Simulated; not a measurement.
**F2H2NNbS: an energy map over bond length N1–H7 and angle H7–N1–H6**

How does the energy of F2H2NNbS, SMILES [NH2][Nb]([F])([F])=[S] change over two coordinates at once? A grid of runs gives the map.

Computed with an electronic-structure code. Level: RKS PBE0-D4/def2-SVP.

### Step 1. The starting structure

7 atoms, charge 0, spin multiplicity 1.

Atoms are counted from 1 here; the program's logs count them from 0.

Bond lengths: N1–Nb2 1.951 Å, N1–H6 1.025 Å, N1–H7 1.029 Å, Nb2–F3 1.880 Å, Nb2–F4 1.880 Å, Nb2–S5 2.160 Å. Angles: Nb2–N1–H6 128.1°, Nb2–N1–H7 121.6°, H6–N1–H7 110.3°, N1–Nb2–F3 109.5°, N1–Nb2–F4 109.5°, N1–Nb2–S5 104.5°, F3–Nb2–F4 110.3°, F3–Nb2–S5 111.4°, F4–Nb2–S5 111.4°.

Geometry (Å):

```
N    -0.8231    0.6116    0.6057
Nb    0.5057   -0.4476   -0.3536
F     1.7204   -1.1929    0.8728
F    -0.3561   -1.8063   -1.3267
S     1.4780    0.9649   -1.6663
H    -1.0158    1.6141    0.5174
H    -1.4480    0.1885    1.3051
```

This geometry comes from a loose relaxation at PBE in a small basis, which is not shown.

### Step 2. Relaxing the molecule

input.yaml

```yaml
crystal:
  periodic: [false, false, false]
  atoms:
    - { symbol: "N", position_ang: [-0.823073, 0.611563, 0.605685] }
    - { symbol: Nb, position_ang: [0.505683, -0.447632, -0.353616] }
    - { symbol: F, position_ang: [1.720441, -1.192861, 0.87279] }
    - { symbol: F, position_ang: [-0.356077, -1.806329, -1.326718] }
    - { symbol: S, position_ang: [1.47803, 0.964933, -1.666314] }
    - { symbol: H, position_ang: [-1.015785, 1.614063, 0.517374] }
    - { symbol: H, position_ang: [-1.448019, 0.188464, 1.305099] }
basis:
  gaussian: { orbitals: def2-SVP }
hamiltonian:
  xc: pbe0
  dispersion: d4
output:
  forces: true
relax:
  f_tol: 0.003
  max_steps: 120
```

On the command line:

```sh
> dft run input.yaml --threads 1 --pin off --max-ram 2560MiB --backend cpu --events-out ev --progress --plain --runs-dir out
```

The log of the run:

```text
Warning: RAYON_NUM_THREADS=1 ignored (pool sized by the plan → 1); use --threads N
The last accepted step is kept in <dir> (removed where the run ends without a failure and the disk answers)
Engine: dft, aarch64-unknown-linux-gnu
Functional definition: PBE0
  parameter a = 0.25
  parameter kappa = 0.804
  parameter beta = 0.06672455060314922
  exchange = (1 - a)*pbe_x(kappa = kappa, mu = beta*pi^2/3) + a*exact_x
  correlation = pbe_c(beta = beta)
1064 factors; integrals over basis functions are off by at most 2.6e-4 eV
mean field evaluation 1: about -19319.5694 eV, gradient 6.9e1 eV
mean field evaluation 2: about -19260.1653 eV, gradient 1.8e2 eV
mean field evaluation 4: about -19326.9270 eV, gradient 2.4e1 eV
mean field evaluation 8: about -19328.5396 eV, gradient 1.3e-1 eV
mean field evaluation 16: about -19328.5950 eV, gradient 1.6e-4 eV
mean field -19328.59501837 eV, -710.3127655329 hartree, gradient 3.1e-5 eV, S^2 0.000000; 0 other end points of the search recorded, 0 dependent functions left out
the calculation of the forces begins
reference -19328.59507289 eV, -710.3127675365 hartree; 28, 28 occupied and 73, 73 virtual orbitals, 1064 factors
relax step   1: F+E_penalty+E_count = -19328.74477271 eV  Δ(F+E_penalty+E_count) = +0.000e0 eV  max|allowed force component| = 4.766e-1 eV/Å  Δτ_max = 0.0000 Å  (31 SCF iters, accepted)
these checks for a lower state are left out or cut short: starts, cluster_reference, orbital_swaps, neighbouring_geometries, increment
1064 factors; integrals over basis functions are off by at most 2.5e-4 eV
mean field -19328.61270940 eV, -710.3134156663 hartree, gradient 7.8e-6 eV, S^2 0.000000; 0 other end points of the search recorded, 0 dependent functions left out
the calculation of the forces begins
reference -19328.61276395 eV, -710.3134176709 hartree; 28, 28 occupied and 73, 73 virtual orbitals, 1064 factors
relax step   2: F+E_penalty+E_count = -19328.76425997 eV  Δ(F+E_penalty+E_count) = -1.949e-2 eV  max|allowed force component| = 3.772e-1 eV/Å  Δτ_max = 0.0312 Å  (35 SCF iters, accepted)
these checks for a lower state are left out or cut short: starts, cluster_reference, orbital_swaps, neighbouring_geometries, increment
1064 factors; integrals over basis functions are off by at most 2.4e-4 eV
mean field evaluation 32: about -19328.6172 eV, gradient 1.0e-5 eV
mean field -19328.61720887 eV, -710.3135810188 hartree, gradient 9.8e-6 eV, S^2 0.000000; 0 other end points of the search recorded, 0 dependent functions left out
the calculation of the forces begins
reference -19328.61726341 eV, -710.3135830228 hartree; 28, 28 occupied and 73, 73 virtual orbitals, 1064 factors
relax step   3: F+E_penalty+E_count = -19328.76840326 eV  Δ(F+E_penalty+E_count) = -4.143e-3 eV  max|allowed force component| = 2.912e-2 eV/Å  Δτ_max = 0.0097 Å  (35 SCF iters, accepted)
these checks for a lower state are left out or cut short: starts, cluster_reference, orbital_swaps, neighbouring_geometries, increment
1064 factors; integrals over basis functions are off by at most 2.4e-4 eV
mean field -19328.61727109 eV, -710.3135833053 hartree, gradient 1.7e-5 eV, S^2 0.000000; 0 other end points of the search recorded, 0 dependent functions left out
the calculation of the forces begins
reference -19328.61732562 eV, -710.3135853092 hartree; 28, 28 occupied and 73, 73 virtual orbitals, 1064 factors
relax step   4: F+E_penalty+E_count = -19328.76845674 eV  Δ(F+E_penalty+E_count) = -5.348e-5 eV  max|allowed force component| = 5.739e-3 eV/Å  Δτ_max = 0.0020 Å  (27 SCF iters, accepted)
these checks for a lower state are left out or cut short: starts, cluster_reference, orbital_swaps, neighbouring_geometries, increment
1064 factors; integrals over basis functions are off by at most 2.4e-4 eV
mean field -19328.61727214 eV, -710.3135833438 hartree, gradient 4.6e-5 eV, S^2 0.000000; 0 other end points of the search recorded, 0 dependent functions left out
the calculation of the forces begins
reference -19328.61732667 eV, -710.3135853476 hartree; 28, 28 occupied and 73, 73 virtual orbitals, 1064 factors
relax step   5: F+E_penalty+E_count = -19328.76846137 eV  Δ(F+E_penalty+E_count) = -4.628e-6 eV  max|allowed force component| = 1.289e-3 eV/Å  Δτ_max = 0.0005 Å  (23 SCF iters, accepted)
1064 factors; integrals over basis functions are off by at most 2.4e-4 eV
mean field -19328.61727214 eV, -710.3135833438 hartree, gradient 4.6e-5 eV, S^2 0.000000; 1 other end points of the search recorded, 0 dependent functions left out
the calculation of the forces begins
reference -19328.61732667 eV, -710.3135853476 hartree; 28, 28 occupied and 73, 73 virtual orbitals, 1064 factors
Total energy: -19328.76851589 eV, -710.3191414492 hartree
Atom 0 at    -0.816161     0.606307     0.600735 Å, force    -0.000495     0.000846     0.000215 eV/Å
Atom 1 at     0.502836    -0.439207    -0.353432 Å, force    -0.000752     0.001289     0.000287 eV/Å
Atom 2 at     1.701619    -1.185546     0.864875 Å, force     0.000261    -0.000499     0.000107 eV/Å
Atom 3 at    -0.353087    -1.790295    -1.312774 Å, force     0.000094    -0.000533    -0.000090 eV/Å
Atom 4 at     1.468013     0.956681    -1.651772 Å, force     0.000050     0.000053    -0.000073 eV/Å
Atom 5 at    -1.011364     1.599505     0.509036 Å, force     0.000799    -0.000333    -0.000628 eV/Å
Atom 6 at    -1.430657     0.184756     1.297632 Å, force     0.000043    -0.000823     0.000182 eV/Å
Dipole moment:    -0.563668     0.180656     0.481673 e Å
```

Wall time 29 s (1 thread of Arm Neoverse V2, shared host); peak memory 0.23 GiB.

Step by step:

```
step  energy from step 1 (eV)  largest force component (eV/Å)
   1                   0.0000                          0.4766
   2                  -0.0195                          0.3772
   3                  -0.0236                          0.0291
   4                  -0.0237                          0.0057
   5                  -0.0237                          0.0013
```

Distances of close pairs at the start and the end, largest changes first:

```csv
bond,before (Å),after (Å),change (Å)
Nb2–S5,2.160,2.137,-0.023
N1–Nb2,1.951,1.935,-0.017
Nb2–F4,1.880,1.865,-0.015
Nb2–F3,1.880,1.865,-0.015
N1–H7,1.029,1.020,-0.009
N1–H6,1.025,1.016,-0.008
```

### Step 3. The grid

The axes are (1) bond length N1–H7: 11 values from 0.857 to 1.326 Å; (2) angle H7–N1–H6: 11 values from 85.5 to 135.5 °.

Nothing else is relaxed (all other coordinates rigid). Energies count from the relaxed molecule at the same level.

Of the runs on the grid, 3 are shown in the steps below; the others differ only in the two coordinates.

### Step 4. Point bond length N1–H7 = 1.139 Å, angle H7–N1–H6 = 85.5°

input.yaml

```yaml
crystal:
  periodic: [false, false, false]
  atoms:
    - { symbol: "N", position_ang: [-0.816161, 0.606307, 0.600735] }
    - { symbol: Nb, position_ang: [0.502836, -0.439207, -0.353432] }
    - { symbol: F, position_ang: [1.701619, -1.185546, 0.864875] }
    - { symbol: F, position_ang: [-0.353087, -1.790295, -1.312774] }
    - { symbol: S, position_ang: [1.468013, 0.956681, -1.651772] }
    - { symbol: H, position_ang: [-1.011364, 1.599505, 0.509036] }
    - { symbol: H, position_ang: [-1.644707, 0.607071, 1.382291] }
basis:
  gaussian: { orbitals: def2-SVP }
hamiltonian:
  xc: pbe0
  dispersion: d4
output:
  forces: true
```

On the command line:

```sh
> dft run input.yaml --threads 1 --pin off --max-ram 2560MiB --backend cpu --events-out ev --progress --plain --runs-dir out
```

The log of the run:

```text
Warning: RAYON_NUM_THREADS=1 ignored (pool sized by the plan → 1); use --threads N
[... 7 set-up lines as earlier in the session ...]
984 factors; integrals over basis functions are off by at most 1.5e-3 eV
mean field evaluation 1: about -19319.1657 eV, gradient 6.8e1 eV
mean field evaluation 2: about -19271.5199 eV, gradient 1.7e2 eV
mean field evaluation 4: about -19326.5682 eV, gradient 2.1e1 eV
mean field evaluation 8: about -19327.9575 eV, gradient 1.1e0 eV
mean field evaluation 16: about -19327.9602 eV, gradient 3.5e-4 eV
mean field -19327.96016303 eV, -710.2894350293 hartree, gradient 1.8e-5 eV, S^2 0.000000; 0 other end points of the search recorded, 0 dependent functions left out
the calculation of the forces begins
reference -19327.96021667 eV, -710.2894370006 hartree; 28, 28 occupied and 73, 73 virtual orbitals, 984 factors
Total energy: -19328.10987043 eV, -710.2949366747 hartree
Atom 0 at    -0.816161     0.606307     0.600735 Å, force    -3.415186     1.102113     2.916222 eV/Å
Atom 1 at     0.502836    -0.439207    -0.353432 Å, force    -0.369774    -0.073361     0.369229 eV/Å
Atom 2 at     1.701619    -1.185546     0.864875 Å, force     0.001889     0.012364    -0.085808 eV/Å
Atom 3 at    -0.353087    -1.790295    -1.312774 Å, force     0.079222     0.035134    -0.003866 eV/Å
Atom 4 at     1.468013     0.956681    -1.651772 Å, force     0.030287    -0.012813    -0.025030 eV/Å
Atom 5 at    -1.011364     1.599505     0.509036 Å, force     0.999666     0.625891    -1.117046 eV/Å
Atom 6 at    -1.644707     0.607071     1.382291 Å, force     2.673896    -1.689327    -2.053701 eV/Å
Dipole moment:    -0.587489     0.264459     0.480870 e Å
```

It took 5.3 s on 1 thread of Arm Neoverse V2, shared host; peak memory 0.2 GiB.

That is 15.2 kcal/mol from the zero.

### Step 5. The run at bond length N1–H7 = 0.904 Å, angle H7–N1–H6 = 100.5°

Edit input.yaml of step 4 so:

```diff
@@ -9,3 +9,3 @@
     - { symbol: H, position_ang: [-1.011364, 1.599505, 0.509036] }
-    - { symbol: H, position_ang: [-1.644707, 0.607071, 1.382291] }
+    - { symbol: H, position_ang: [-1.419672, 0.377554, 1.233714] }
 basis:
```

On the command line:

```sh
> dft run input.yaml --threads 1 --pin off --max-ram 2560MiB --backend cpu --events-out ev --progress --plain --runs-dir out
```

The log of the run:

```text
Warning: RAYON_NUM_THREADS=1 ignored (pool sized by the plan → 1); use --threads N
[... 7 set-up lines as earlier in the session ...]
982 factors; integrals over basis functions are off by at most 1.0e-3 eV
mean field evaluation 1: about -19318.6295 eV, gradient 7.1e1 eV
mean field evaluation 2: about -19264.2443 eV, gradient 1.7e2 eV
mean field evaluation 4: about -19326.3849 eV, gradient 2.4e1 eV
mean field evaluation 8: about -19328.1413 eV, gradient 1.3e0 eV
mean field evaluation 16: about -19328.1452 eV, gradient 2.2e-4 eV
mean field -19328.14515951 eV, -710.2962335247 hartree, gradient 1.3e-5 eV, S^2 0.000000; 0 other end points of the search recorded, 0 dependent functions left out
the calculation of the forces begins
reference -19328.14521406 eV, -710.2962355293 hartree; 28, 28 occupied and 73, 73 virtual orbitals, 982 factors
Total energy: -19328.29756412 eV, -710.3018342907 hartree
Atom 0 at    -0.816161     0.606307     0.600735 Å, force     4.338398     2.622671    -4.821981 eV/Å
Atom 1 at     0.502836    -0.439207    -0.353432 Å, force    -0.053871    -0.055008     0.066061 eV/Å
Atom 2 at     1.701619    -1.185546     0.864875 Å, force    -0.013348     0.014913    -0.045249 eV/Å
Atom 3 at    -0.353087    -1.790295    -1.312774 Å, force     0.038194     0.030092     0.009357 eV/Å
Atom 4 at     1.468013     0.956681    -1.651772 Å, force     0.001411    -0.023229     0.005108 eV/Å
Atom 5 at    -1.011364     1.599505     0.509036 Å, force     0.517397     0.291235    -0.569048 eV/Å
Atom 6 at    -1.419672     0.377554     1.233714 Å, force    -4.828180    -2.880674     5.355752 eV/Å
Dipole moment:    -0.544286     0.206306     0.456260 e Å
```

Wall time 5.2 s (1 thread of Arm Neoverse V2, shared host); peak memory 0.2 GiB.

Energy on the map's scale: 10.9 kcal/mol.

### Step 6. The run at bond length N1–H7 = 0.998 Å, angle H7–N1–H6 = 110.5°

Edit input.yaml of step 5 so:

```diff
@@ -9,3 +9,3 @@
     - { symbol: H, position_ang: [-1.011364, 1.599505, 0.509036] }
-    - { symbol: H, position_ang: [-1.419672, 0.377554, 1.233714] }
+    - { symbol: H, position_ang: [-1.417009, 0.193494, 1.282328] }
 basis:
```

On the command line:

```sh
> dft run input.yaml --threads 1 --pin off --max-ram 2560MiB --backend cpu --events-out ev --progress --plain --runs-dir out
```

The log of the run:

```text
Warning: RAYON_NUM_THREADS=1 ignored (pool sized by the plan → 1); use --threads N
[... 7 set-up lines as earlier in the session ...]
984 factors; integrals over basis functions are off by at most 9.1e-4 eV
mean field evaluation 1: about -19319.6314 eV, gradient 6.9e1 eV
mean field evaluation 2: about -19268.8381 eV, gradient 1.7e2 eV
mean field evaluation 4: about -19327.0788 eV, gradient 2.2e1 eV
mean field evaluation 8: about -19328.6017 eV, gradient 1.3e0 eV
mean field evaluation 16: about -19328.6054 eV, gradient 2.2e-4 eV
mean field -19328.60541272 eV, -710.3131475182 hartree, gradient 2.4e-5 eV, S^2 0.000000; 0 other end points of the search recorded, 0 dependent functions left out
the calculation of the forces begins
reference -19328.60546730 eV, -710.3131495240 hartree; 28, 28 occupied and 73, 73 virtual orbitals, 984 factors
Total energy: -19328.75687252 eV, -710.3187135630 hartree
Atom 0 at    -0.816161     0.606307     0.600735 Å, force     0.607481     0.449091    -0.697947 eV/Å
Atom 1 at     0.502836    -0.439207    -0.353432 Å, force     0.015553     0.003164    -0.015602 eV/Å
Atom 2 at     1.701619    -1.185546     0.864875 Å, force    -0.001871     0.001040    -0.000951 eV/Å
Atom 3 at    -0.353087    -1.790295    -1.312774 Å, force     0.000491     0.001744     0.001530 eV/Å
Atom 4 at     1.468013     0.956681    -1.651772 Å, force    -0.000735    -0.003850     0.001750 eV/Å
Atom 5 at    -1.011364     1.599505     0.509036 Å, force     0.018792    -0.003701    -0.016669 eV/Å
Atom 6 at    -1.417009     0.193494     1.282328 Å, force    -0.639711    -0.447488     0.727889 eV/Å
Dipole moment:    -0.559943     0.181586     0.477899 e Å
```

Run time: 5.2 s. Hardware: 1 thread of Arm Neoverse V2, shared host; peak memory 0.2 GiB.

Energy on the map's scale: 0.27 kcal/mol.

### Step 7. Energy over the grid

121 points were computed. Energies in kcal/mol, from the relaxed molecule at the same level:

| angle H7–N1–H6 (°) ↓, bond length N1–H7 (Å) → | 0.857 | 0.904 | 0.951 | 0.998 | 1.045 | 1.092 | 1.139 | 1.186 | 1.233 | 1.279 | 1.326 |
| --- | --- | --- | --- | --- | --- | --- | --- | --- | --- | --- | --- |
| 135.5 | 29.5 | 18.8 | 12.7 | 10.2 | 10.2 | 12.2 | 15.6 | 20.0 | 25.1 | 30.5 | 36.4 |
| 130.5 | 25.9 | 15.1 | 9.1 | 6.6 | 6.6 | 8.7 | 12.1 | 16.5 | 21.7 | 27.2 | 33.1 |
| 125.5 | 23.1 | 12.4 | 6.3 | 3.8 | 3.9 | 5.9 | 9.4 | 13.8 | 19.0 | 24.5 | 30.5 |
| 120.5 | 21.2 | 10.4 | 4.4 | 1.8 | 1.9 | 3.9 | 7.4 | 11.9 | 17.0 | 22.6 | 28.5 |
| 115.5 | 20.1 | 9.3 | 3.2 | 0.7 | 0.7 | 2.7 | 6.2 | 10.6 | 15.8 | 21.4 | 27.3 |
| 110.5 | 19.8 | 9.0 | 2.9 | 0.3 | 0.3 | 2.3 | 5.7 | 10.1 | 15.3 | 20.9 | 26.8 |
| 105.5 | 20.4 | 9.5 | 3.3 | 0.7 | 0.7 | 2.6 | 6.0 | 10.4 | 15.6 | 21.1 | 27.0 |
| 100.5 | 21.8 | 10.9 | 4.6 | 1.9 | 1.9 | 3.8 | 7.1 | 11.5 | 16.6 | 22.0 | 27.9 |
| 95.5 | 24.1 | 13.1 | 6.8 | 4.0 | 3.9 | 5.7 | 9.0 | 13.3 | 18.3 | 23.7 | 29.5 |
| 90.5 | 27.3 | 16.2 | 9.8 | 7.0 | 6.8 | 8.5 | 11.7 | 15.9 | 20.8 | 26.1 | 31.9 |
| 85.5 | 31.4 | 20.3 | 13.8 | 10.8 | 10.5 | 12.1 | 15.2 | 19.3 | 24.1 | 29.3 | 35.0 |

On the same grid, dipole moment (D):

```tsv
angle H7–N1–H6 (°) ↓, bond length N1–H7 (Å) →	0.857	0.904	0.951	0.998	1.045	1.092	1.139	1.186	1.233	1.279	1.326
135.5	3.39	3.44	3.48	3.52	3.57	3.60	3.64	3.67	3.70	3.73	3.75
130.5	3.42	3.47	3.51	3.56	3.60	3.64	3.68	3.71	3.74	3.77	3.79
125.5	3.44	3.49	3.54	3.59	3.63	3.67	3.71	3.74	3.77	3.80	3.82
120.5	3.46	3.51	3.56	3.61	3.65	3.70	3.74	3.77	3.80	3.83	3.85
115.5	3.47	3.52	3.58	3.63	3.67	3.72	3.76	3.79	3.83	3.86	3.88
110.5	3.48	3.54	3.59	3.64	3.69	3.74	3.78	3.82	3.85	3.88	3.91
105.5	3.49	3.54	3.60	3.65	3.71	3.75	3.80	3.84	3.87	3.90	3.93
100.5	3.49	3.55	3.61	3.67	3.72	3.77	3.81	3.85	3.89	3.92	3.95
95.5	3.50	3.56	3.62	3.68	3.73	3.78	3.83	3.87	3.91	3.94	3.97
90.5	3.50	3.57	3.63	3.69	3.74	3.80	3.84	3.89	3.93	3.96	3.99
85.5	3.51	3.57	3.64	3.70	3.76	3.81	3.86	3.91	3.95	3.98	4.02
```

### Step 8. Outcome

```
               quantity                                                                                                                                                  value
           lowest point                                                                                    bond length N1–H7 = 0.998 Å, angle H7–N1–H6 = 110.5°, 0.27 kcal/mol
 highest computed point                                                                   bond length N1–H7 = 1.326 Å, angle H7–N1–H6 = 135.5°, 36.1 kcal/mol above the lowest
      dipole moment (D)  3.39 at bond length N1–H7 = 0.857 Å, angle H7–N1–H6 = 135.5° to 4.02 at bond length N1–H7 = 1.326 Å, angle H7–N1–H6 = 85.5°; 3.64 at the lowest point
time for the whole task                                                                                                                        11 min on 1 thread, shared host
```

In words: The lowest computed point is at bond length N1–H7 = 0.998 Å, angle H7–N1–H6 = 110.5°, 0.27 kcal/mol from the relaxed molecule at the same level. The grid is coarse, so the lowest point of the scanned range may lie between grid points; coordinates that were held can hide deeper minima. No other kind of well shows on this grid. The highest computed point, bond length N1–H7 = 1.326 Å, angle H7–N1–H6 = 135.5°, lies 36.1 kcal/mol above the lowest. Round the minimum the two coordinates are nearly uncoupled.
